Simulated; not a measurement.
# revPBE/def2-SVP run of C3H8O2 (1,3-propanediol)

Aim: the electronic atomisation energy of C3H8O2 (1,3-propanediol) at revPBE/def2-SVP, from 4 runs. 

Program for the calculation: unnamed code.

30 further runs of the same task are left out: 30 set aside as unsound or not needed. Runs told in other sessions of the task aren't counted.

## 1. Starting point

C3H8O2: 13 atoms, total charge 0, spin state singlet. As SMILES, `OCCCO`. The coordinates come from a PBE0-D4/def2-TZVP relaxation. This is one conformer, not always the lowest.

Bond lengths: O1–C2 1.414 Å, C2–C3 1.517 Å, C3–C4 1.517 Å, C4–O5 1.413 Å, O1–H6 0.961 Å, C2–H7 1.098 Å, C2–H8 1.094 Å, C3–H9 1.095 Å, C3–H10 1.099 Å, C4–H11 1.097 Å, C4–H12 1.094 Å, O5–H13 0.960 Å. Some angles: O1–C2–C3 113.3°, C2–C3–C4 113.0°, C3–C4–O5 112.8°, O1–C2–H7 110.9°, O1–C2–H8 105.5°, C3–C2–H7 109.9°, C3–C2–H8 110.0°, C2–O1–H6 108.2°, C2–C3–H9 109.3°, C2–C3–H10 109.2°.

## 2. The energy at revPBE/def2-SVP

Contents of molecule.yaml:

```yaml
crystal:
  periodic: [false, false, false]
  atoms:
    - {symbol: O, position_ang: [-1.700630, -0.003470, 1.174870]}
    - {symbol: C, position_ang: [-0.319630, -0.261510, 1.337730]}
    - {symbol: C, position_ang: [0.526130, 0.253050, 0.188020]}
    - {symbol: C, position_ang: [0.198030, -0.412790, -1.135130]}
    - {symbol: O, position_ang: [1.011020, 0.045840, -2.196220]}
    - {symbol: H, position_ang: [-1.833810, 0.947480, 1.200030]}
    - {symbol: H, position_ang: [0.046680, 0.152680, 2.286240]}
    - {symbol: H, position_ang: [-0.231950, -1.349500, 1.408190]}
    - {symbol: H, position_ang: [1.584880, 0.091560, 0.416950]}
    - {symbol: H, position_ang: [0.389740, 1.340160, 0.097900]}
    - {symbol: H, position_ang: [-0.866850, -0.287680, -1.364810]}
    - {symbol: H, position_ang: [0.386640, -1.487450, -1.061070]}
    - {symbol: H, position_ang: [0.809710, 0.971640, -2.352680]}
basis:
  gaussian:
    orbitals: def2-SVP
hamiltonian:
  xc: {name: revPBE}
accuracy: high
output:
  orbitals: {seedname: orbitals}
```

Started as:

```
$ dft run molecule.yaml --threads 1 --pin off --max-ram 3480MiB --events-out events.jsonl --progress --plain --runs-dir runs
```

Standard output:

```text
Warning: RAYON_NUM_THREADS=1 ignored (pool sized by the plan → 1); use --threads N
Functional definition: revPBE
  name "revPBE"
  parameter kappa = 1.245
  parameter beta = 0.06672455060314922
  exchange = pbe_x(kappa = kappa, mu = beta*pi^2/3)
  correlation = pbe_c(beta = beta)
2729 factors; integrals over basis functions are off by at most 3.7e-9 eV
mean field evaluation 1: about -7316.8681 eV, gradient 6.9e1 eV
mean field evaluation 2: about -7302.7828 eV, gradient 1.1e2 eV
mean field evaluation 4: about -7327.1798 eV, gradient 6.4e0 eV
mean field evaluation 8: about -7327.2459 eV, gradient 1.2e-1 eV
mean field evaluation 16: about -7327.2460 eV, gradient 3.0e-5 eV
mean field -7327.24597959 eV, -269.2713231644 hartree, gradient 3.4e-8 eV, S^2 0.000000; 0 other end points of the search recorded, 0 dependent functions left out
reference -7327.24598420 eV, -269.2713233338 hartree; 21, 21 occupied and 89, 89 virtual orbitals, 2729 factors
Total energy: -7327.24598420 eV, -269.2713233338 hartree
```

Run time: 11 s. Hardware: 1 thread of Arm Neoverse V1, shared host; peak memory 0.34 GiB.

## 3. The C atom at the same level

Contents of in.yaml:

```yaml
crystal:
  periodic: [false, false, false]
  atoms:
    - {symbol: C, position_ang: [0.000000, 0.000000, 0.000000]}
basis:
  gaussian:
    orbitals: def2-SVP
magnetization:
  spin_polarized: true
  initial_magnetization: 2
hamiltonian:
  xc: {name: revPBE}
accuracy: high
```

Run the same way, it converges to -37.80104 Eh (log not shown).

## 4. The H atom at the same level

Contents of run.yaml:

```yaml
crystal:
  periodic: [false, false, false]
  atoms:
    - {symbol: H, position_ang: [0.000000, 0.000000, 0.000000]}
basis:
  gaussian:
    orbitals: def2-SVP
magnetization:
  spin_polarized: true
  initial_magnetization: 1
hamiltonian:
  xc: {name: revPBE}
accuracy: high
```

Run the same way, it converges to -0.50319 Eh (log not shown).

## 5. The O atom, same level

Contents of job.yaml:

```yaml
crystal:
  periodic: [false, false, false]
  atoms:
    - {symbol: O, position_ang: [0.000000, 0.000000, 0.000000]}
basis:
  gaussian:
    orbitals: def2-SVP
magnetization:
  spin_polarized: true
  initial_magnetization: 2
hamiltonian:
  xc: {name: revPBE}
accuracy: high
```

Run the same way, it converges to -74.97644 Eh (log not shown).

## 6. Results

Level: revPBE/def2-SVP.

| quantity | value |
| --- | --- |
| molecule: total energy | -269.27132 Eh |
| molecule: HOMO energy | -5.53 eV |
| molecule: LUMO energy | 0.70 eV |
| molecule: HOMO–LUMO gap | 6.23 eV |
| C atom: total energy | -37.80104 Eh |
| C atom: ⟨S²⟩ | 2.002 |
| H atom: total energy | -0.50319 Eh |
| H atom: ⟨S²⟩ | 0.750 |
| O atom: total energy | -74.97644 Eh |
| O atom: ⟨S²⟩ | 2.002 |
| electronic atomisation energy | 51.424 eV |

**Reading.** Taking the molecule apart into free atoms costs 51.42 eV (4962 kJ/mol), before zero-point energy and without spin-orbit coupling.
